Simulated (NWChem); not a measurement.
|  | SMILES | formula | geometry optimised at |
|---|---|---|---|
| A | [PH2][Al]([OH])[PH2] | AlP2H5O | B3LYP/6-31G* (spherical d) |
| B | [SiH]S | SiH2S, singlet | PBE-D3(BJ)/def2-SVP |
| C | O=C1OC(=O)[SiH2]1 | C2H2O3Si | B3LYP/6-31G* (spherical d) |
| D | OCCO | C2H6O2 | PBE0/def2-SVP |

Task: Rank by static isotropic polarisability, lowest first, as NWChem gives it at LC-BLYP (range parameter 0.33 per bohr)/6-31+G*. Flexible species stand in one conformer each, which need not be the lowest.

Result: D (34.2 bohr³), B (48.3 bohr³), C (55.0 bohr³), A (83.8 bohr³)
